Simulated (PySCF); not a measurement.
**Solver options tried on HgH**

Aim: find out which solver settings change the answer for HgH.

The runs use PySCF 2.14.0; method and basis as typed in the scripts.

**1. The system as given**

HgH: 2 atoms, charge 0, spin multiplicity 2.

Bond lengths: Hg1–H2 1.695 Å.

**2. Base script**

File input.py:

```python
from pyscf import gto, scf, mp

mol = gto.M(
    atom='Hg 0 0 0; H 0 0 1.695',
    basis='crenbl',
    ecp={'Hg': 'crenbl'},
    charge=0,
    spin=1,
    verbose=4,
)
mf = scf.UHF(mol)
mf.kernel()
mp.MP2(mf).kernel()
mf.dip_moment()
print('orbital energies (hartree):', [e[max(0, n-3):n+3].round(4) for e, n in zip(mf.mo_energy, mol.nelec)])
```

On the command line:

```bash
> OMP_NUM_THREADS=1 python input.py
```

Its log is not repeated here.

It gives: E(SCF) = -153.201679 Eh, 11 cycles, E(MP2) − E(SCF) = -0.20487 Eh, ⟨S²⟩ = 0.781, μ = 0.48 D (of the SCF density).

The bond length is a typed value, not an optimised one.

**3. Smearing width 0.01 hartree**

Edit 1 changes smearing width: none → 0.01 hartree; step after the SCF: mp2 → none.

input.py: that of step 2 with these lines changed.

```diff
@@ -1,2 +1,2 @@
-from pyscf import gto, scf, mp
+from pyscf import gto, scf
 
@@ -11,4 +11,4 @@
 mf = scf.UHF(mol)
+mf = scf.addons.smearing_(mf, sigma=0.01, method='fermi')
 mf.kernel()
-mp.MP2(mf).kernel()
 mf.dip_moment()
```

On the command line:

```bash
> OMP_NUM_THREADS=1 python input.py
```

The log of the run:

```text
PySCF version 2.14.0

[INPUT] verbose = 4
[INPUT] num. atoms = 2
[INPUT] num. electrons = 21
[INPUT] charge = 0
[INPUT] spin (= nelec alpha-beta = 2S) = 1
[INPUT] symmetry False subgroup None
[INPUT] Mole.unit = angstrom
[INPUT] Symbol           X                Y                Z      unit          X                Y                Z       unit  Magmom
[INPUT]  1 Hg     0.000000000000   0.000000000000   0.000000000000 AA    0.000000000000   0.000000000000   0.000000000000 Bohr   0.0
[INPUT]  2 H      0.000000000000   0.000000000000   1.695000000000 AA    0.000000000000   0.000000000000   3.203085781138 Bohr   0.0

nuclear repulsion = 6.2439788899115
number of shells = 18
number of NR pGTOs = 44
number of NR cGTOs = 44
basis = crenbl
ecp = {'Hg': 'crenbl'}

******** <class 'pyscf.scf.smearing.SmearingUHF'> ********
method = SmearingUHF
initial guess = minao
damping factor = 0
level_shift factor = 0
DIIS = <class 'pyscf.scf.diis.CDIIS'>
diis_start_cycle = 1
diis_space = 8
diis_damp = 0
SCF conv_tol = 1e-09
SCF conv_tol_grad = None
SCF max_cycles = 50
direct_scf = True
direct_scf_tol = 1e-13
number electrons alpha = 11  beta = 10
Set gradient conv threshold to 3.16228e-05
init E= -116.39097947109
    sigma = 0.01  Optimized mu = -0.518700049543  entropy = 1.38629437064
    Total E(T) = -152.59468087138  Free energy = -152.608543815087  E0 = -152.601612343234
cycle= 1 E= -152.59468087138  delta_E= -36.2  |g|= 2.32  |ddm|= 55.7
    sigma = 0.01  Optimized mu = -0.0309973544707  entropy = 1.38629440497
    Total E(T) = -152.852690000526  Free energy = -152.866552944576  E0 = -152.859621472551
cycle= 2 E= -152.852690000526  delta_E= -0.258  |g|= 1.57  |ddm|= 18.9
    sigma = 0.01  Optimized mu = -0.129108539487  entropy = 1.38629436115
    Total E(T) = -153.11319424882  Free energy = -153.127057192432  E0 = -153.120125720626
cycle= 3 E= -153.11319424882  delta_E= -0.261  |g|= 0.143  |ddm|= 6.54
    sigma = 0.01  Optimized mu = -0.120184688702  entropy = 1.38629436116
    Total E(T) = -153.116400689803  Free energy = -153.130263633414  E0 = -153.123332161608
cycle= 4 E= -153.116400689803  delta_E= -0.00321  |g|= 0.0112  |ddm|= 1.18
    sigma = 0.01  Optimized mu = -0.120134244327  entropy = 1.38629436116
    Total E(T) = -153.116607618991  Free energy = -153.130470562602  E0 = -153.123539090797
cycle= 5 E= -153.116607618991  delta_E= -0.000207  |g|= 0.00364  |ddm|= 0.325
    sigma = 0.01  Optimized mu = -0.120324642573  entropy = 1.38629436116
    Total E(T) = -153.116617112892  Free energy = -153.130480056503  E0 = -153.123548584698
cycle= 6 E= -153.116617112892  delta_E= -9.49e-06  |g|= 0.00117  |ddm|= 0.0815
    sigma = 0.01  Optimized mu = -0.120267123844  entropy = 1.38629436116
    Total E(T) = -153.116617235437  Free energy = -153.130480179049  E0 = -153.123548707243
cycle= 7 E= -153.116617235437  delta_E= -1.23e-07  |g|= 0.000131  |ddm|= 0.00165
    sigma = 0.01  Optimized mu = -0.120258284214  entropy = 1.38629436116
    Total E(T) = -153.116617244206  Free energy = -153.130480187817  E0 = -153.123548716011
cycle= 8 E= -153.116617244206  delta_E= -8.77e-09  |g|= 2.87e-05  |ddm|= 0.000394
    sigma = 0.01  Optimized mu = -0.120261746241  entropy = 1.38629436116
    Total E(T) = -153.116617244552  Free energy = -153.130480188164  E0 = -153.123548716358
cycle= 9 E= -153.116617244552  delta_E= -3.47e-10  |g|= 2.85e-06  |ddm|= 0.000175
    sigma = 0.01  Optimized mu = -0.120261652115  entropy = 1.38629436116
    Total E(T) = -153.116617244559  Free energy = -153.130480188171  E0 = -153.123548716365
Extra cycle  E= -153.116617244559  delta_E= -6.68e-12  |g|= 9.71e-07  |ddm|= 1.83e-05
converged SCF energy = -153.116617244559  <S^2> = 2.1316282e-14  2S+1 = 1
Dipole moment(X, Y, Z, Debye):  0.00000,  0.00000, -0.64056
orbital energies (hartree): [array([-0.6416, -0.4376, -0.1203,  0.1664,  0.1664,  0.2146]), array([-0.6416, -0.6416, -0.4376, -0.1203,  0.1664,  0.1664])]
```

It took 0.7 s on 1 thread of Arm Neoverse V2, shared host.

Outcome: E(SCF) = -153.116617 Eh, 9 cycles, ⟨S²⟩ = 0.000, μ = 0.64 D.

Smearing with one chemical potential does not keep the typed spin. The energy is that at the smeared occupations, without the entropy term. Smearing with one chemical potential need not keep the typed spin, and ⟨S²⟩ has no meaning at fractional occupations. Both spins end with the same levels: the smearing has lost the typed open shell.

**4. Second-order solver on**

Edit 2 changes second-order solver: off → on.

input.py: that of step 2 with these lines changed.

```diff
@@ -11,2 +11,3 @@
 mf = scf.UHF(mol)
+mf = mf.newton()
 mf.kernel()
```

On the command line:

```bash
> OMP_NUM_THREADS=1 python input.py
```

The log of the run:

```text
PySCF version 2.14.0

[INPUT] verbose = 4
[INPUT] num. atoms = 2
[INPUT] num. electrons = 21
[INPUT] charge = 0
[INPUT] spin (= nelec alpha-beta = 2S) = 1
[INPUT] symmetry False subgroup None
[INPUT] Mole.unit = angstrom
[INPUT] Symbol           X                Y                Z      unit          X                Y                Z       unit  Magmom
[INPUT]  1 Hg     0.000000000000   0.000000000000   0.000000000000 AA    0.000000000000   0.000000000000   0.000000000000 Bohr   0.0
[INPUT]  2 H      0.000000000000   0.000000000000   1.695000000000 AA    0.000000000000   0.000000000000   3.203085781138 Bohr   0.0

nuclear repulsion = 6.2439788899115
number of shells = 18
number of NR pGTOs = 44
number of NR cGTOs = 44
basis = crenbl
ecp = {'Hg': 'crenbl'}

******** <class 'pyscf.soscf.newton_ah.SecondOrderUHF'> ********
method = SecondOrderUHF
initial guess = minao
damping factor = 0
level_shift factor = 0
DIIS = <class 'pyscf.scf.diis.CDIIS'>
diis_start_cycle = 1
diis_space = 8
diis_damp = 0
SCF conv_tol = 1e-09
SCF conv_tol_grad = None
SCF max_cycles = 50
direct_scf = True
direct_scf_tol = 1e-13
number electrons alpha = 11  beta = 10
******** <class 'pyscf.scf.uhf.UHF'> Newton solver flags ********
SCF tol = 1e-09
conv_tol_grad = None
max. SCF cycles = 50
direct_scf = True
direct_scf_tol = 1e-13
max_cycle_inner = 12
max_stepsize = 0.05
ah_start_tol = 1e+09
ah_level_shift = 0
ah_conv_tol = 1e-12
ah_lindep = 1e-14
ah_start_cycle = 1
ah_max_cycle = 40
ah_grad_trust_region = 2.5
kf_interval = 4
kf_trust_region = 5
canonicalization = True
Set conv_tol_grad to 3.16228e-05
[... the frontier-level lines of each cycle are left out ...]

Initial guess E= -152.688920249852  |g|= 1.50068
macro= 0  E= -153.197871503394  delta_E= -0.508951  |g|= 0.0939877  4 KF 20 JK
macro= 1  E= -153.201679144894  delta_E= -0.00380764  |g|= 7.67378e-05  4 KF 15 JK
macro= 2  E= -153.201679144896  delta_E= -1.87583e-12  |g|= 1.15476e-05  1 KF 2 JK
Canonicalize SCF orbitals
macro X = 3  E=-153.201679144896  |g|= 1.15476e-05  total 10 KF 41 JK
converged SCF energy = -153.201679144896  <S^2> = 0.78104362  2S+1 = 2.0308064

******** <class 'pyscf.mp.ump2.UMP2'> ********
nocc = (np.int64(11), np.int64(10)), nmo = (44, 44)
E(UMP2) = -153.406552855404  E_corr = -0.204873710507788
E(SCS-UMP2) = -153.393573163111  E_corr = -0.191894018214794
E_corr(same-spin) = -0.0622551166090979
E_corr(oppo-spin) = -0.14261859389869
Dipole moment(X, Y, Z, Debye):  0.00000, -0.00000, -0.47675
orbital energies (hartree): [array([-0.6333, -0.4676, -0.289 ,  0.1599,  0.1599,  0.1999]), array([-0.6291, -0.6291, -0.403 ,  0.0489,  0.1821,  0.1821])]
```

It took 0.89 s on 1 thread of Arm Neoverse V2, shared host.

Result: E(SCF) = -153.201679 Eh (no change), 3 macro-iterations, E(MP2) − E(SCF) = -0.20487 Eh, ⟨S²⟩ = 0.781, μ = 0.48 D (of the SCF density).

**5. Smearing width 0.05 hartree**

Edit 3 changes smearing width: none → 0.05 hartree; step after the SCF: mp2 → none.

input.py: that of step 2 with these lines changed.

```diff
@@ -1,2 +1,2 @@
-from pyscf import gto, scf, mp
+from pyscf import gto, scf
 
@@ -11,4 +11,4 @@
 mf = scf.UHF(mol)
+mf = scf.addons.smearing_(mf, sigma=0.05, method='fermi')
 mf.kernel()
-mp.MP2(mf).kernel()
 mf.dip_moment()
```

On the command line:

```bash
> OMP_NUM_THREADS=1 python input.py
```

The log of the run:

```text
PySCF version 2.14.0

[INPUT] verbose = 4
[INPUT] num. atoms = 2
[INPUT] num. electrons = 21
[INPUT] charge = 0
[INPUT] spin (= nelec alpha-beta = 2S) = 1
[INPUT] symmetry False subgroup None
[INPUT] Mole.unit = angstrom
[INPUT] Symbol           X                Y                Z      unit          X                Y                Z       unit  Magmom
[INPUT]  1 Hg     0.000000000000   0.000000000000   0.000000000000 AA    0.000000000000   0.000000000000   0.000000000000 Bohr   0.0
[INPUT]  2 H      0.000000000000   0.000000000000   1.695000000000 AA    0.000000000000   0.000000000000   3.203085781138 Bohr   0.0

nuclear repulsion = 6.2439788899115
number of shells = 18
number of NR pGTOs = 44
number of NR cGTOs = 44
basis = crenbl
ecp = {'Hg': 'crenbl'}

******** <class 'pyscf.scf.smearing.SmearingUHF'> ********
method = SmearingUHF
initial guess = minao
damping factor = 0
level_shift factor = 0
DIIS = <class 'pyscf.scf.diis.CDIIS'>
diis_start_cycle = 1
diis_space = 8
diis_damp = 0
SCF conv_tol = 1e-09
SCF conv_tol_grad = None
SCF max_cycles = 50
direct_scf = True
direct_scf_tol = 1e-13
number electrons alpha = 11  beta = 10
Set gradient conv threshold to 3.16228e-05
init E= -116.39097947109
    sigma = 0.05  Optimized mu = -0.522466205164  entropy = 1.61143861924
    Total E(T) = -152.581577515763  Free energy = -152.662149446725  E0 = -152.621863481244
cycle= 1 E= -152.581577515763  delta_E= -36.2  |g|= 2.32  |ddm|= 55.7
    sigma = 0.05  Optimized mu = -0.0234337120201  entropy = 2.20170342941
    Total E(T) = -152.775871541194  Free energy = -152.885956712664  E0 = -152.830914126929
cycle= 2 E= -152.775871541194  delta_E= -0.194  |g|= 1.61  |ddm|= 18.8
    sigma = 0.05  Optimized mu = -0.135655893899  entropy = 1.55825106547
    Total E(T) = -153.104571742842  Free energy = -153.182484296115  E0 = -153.143528019478
cycle= 3 E= -153.104571742842  delta_E= -0.329  |g|= 0.172  |ddm|= 6.68
    sigma = 0.05  Optimized mu = -0.121282414056  entropy = 1.56995578889
    Total E(T) = -153.108463967261  Free energy = -153.186961756705  E0 = -153.147712861983
cycle= 4 E= -153.108463967261  delta_E= -0.00389  |g|= 0.012  |ddm|= 1.33
    sigma = 0.05  Optimized mu = -0.120217155368  entropy = 1.57368628311
    Total E(T) = -153.108509675991  Free energy = -153.187193990146  E0 = -153.147851833069
cycle= 5 E= -153.108509675991  delta_E= -4.57e-05  |g|= 0.00416  |ddm|= 0.356
    sigma = 0.05  Optimized mu = -0.120664269012  entropy = 1.57407509566
    Total E(T) = -153.108501942985  Free energy = -153.187205697768  E0 = -153.147853820377
cycle= 6 E= -153.108501942985  delta_E= 7.73e-06  |g|= 0.00141  |ddm|= 0.0826
    sigma = 0.05  Optimized mu = -0.12057754065  entropy = 1.57394988019
    Total E(T) = -153.108508396067  Free energy = -153.187205890077  E0 = -153.147857143072
cycle= 7 E= -153.108508396067  delta_E= -6.45e-06  |g|= 0.000175  |ddm|= 0.00286
    sigma = 0.05  Optimized mu = -0.120552496346  entropy = 1.57396827711
    Total E(T) = -153.108507487577  Free energy = -153.187205901432  E0 = -153.147856694504
cycle= 8 E= -153.108507487577  delta_E= 9.08e-07  |g|= 5.36e-05  |ddm|= 0.000442
    sigma = 0.05  Optimized mu = -0.120557923773  entropy = 1.57396757458
    Total E(T) = -153.108507523578  Free energy = -153.187205902307  E0 = -153.147856712942
cycle= 9 E= -153.108507523578  delta_E= -3.6e-08  |g|= 3.99e-06  |ddm|= 0.000121
    sigma = 0.05  Optimized mu = -0.120558476288  entropy = 1.57396791834
    Total E(T) = -153.108507506403  Free energy = -153.18720590232  E0 = -153.147856704362
cycle= 10 E= -153.108507506403  delta_E= 1.72e-08  |g|= 6.35e-07  |ddm|= 2.78e-05
    sigma = 0.05  Optimized mu = -0.120558443762  entropy = 1.57396805023
    Total E(T) = -153.10850749981  Free energy = -153.187205902321  E0 = -153.147856701065
cycle= 11 E= -153.10850749981  delta_E= 6.59e-09  |g|= 6e-08  |ddm|= 5.41e-06
    sigma = 0.05  Optimized mu = -0.12055845215  entropy = 1.57396805358
    Total E(T) = -153.108507499641  Free energy = -153.187205902321  E0 = -153.147856700981
cycle= 12 E= -153.108507499641  delta_E= 1.68e-10  |g|= 1.61e-08  |ddm|= 6.98e-07
    sigma = 0.05  Optimized mu = -0.1205584526  entropy = 1.57396805101
    Total E(T) = -153.108507499769  Free energy = -153.187205902319  E0 = -153.147856701044
Extra cycle  E= -153.108507499769  delta_E= -1.28e-10  |g|= 3.95e-09  |ddm|= 5.01e-08
converged SCF energy = -153.108507499769  <S^2> = 2.8421709e-14  2S+1 = 1
Dipole moment(X, Y, Z, Debye):  0.00000,  0.00000, -0.64341
orbital energies (hartree): [array([-0.6423, -0.4375, -0.1188,  0.1655,  0.1655,  0.2141]), array([-0.6423, -0.6423, -0.4375, -0.1188,  0.1655,  0.1655])]
```

Run time: 0.69 s. Hardware: 1 thread of Arm Neoverse V2, shared host.

Result: E(SCF) = -153.108507 Eh, 12 cycles, ⟨S²⟩ = 0.000, μ = 0.64 D.

Smearing with one chemical potential does not keep the typed spin. The energy is that at the smeared occupations, without the entropy term. Smearing with one chemical potential need not keep the typed spin, and ⟨S²⟩ has no meaning at fractional occupations. Both spins end with the same levels: the smearing has lost the typed open shell.

(Part 1 of 2 ends here.)
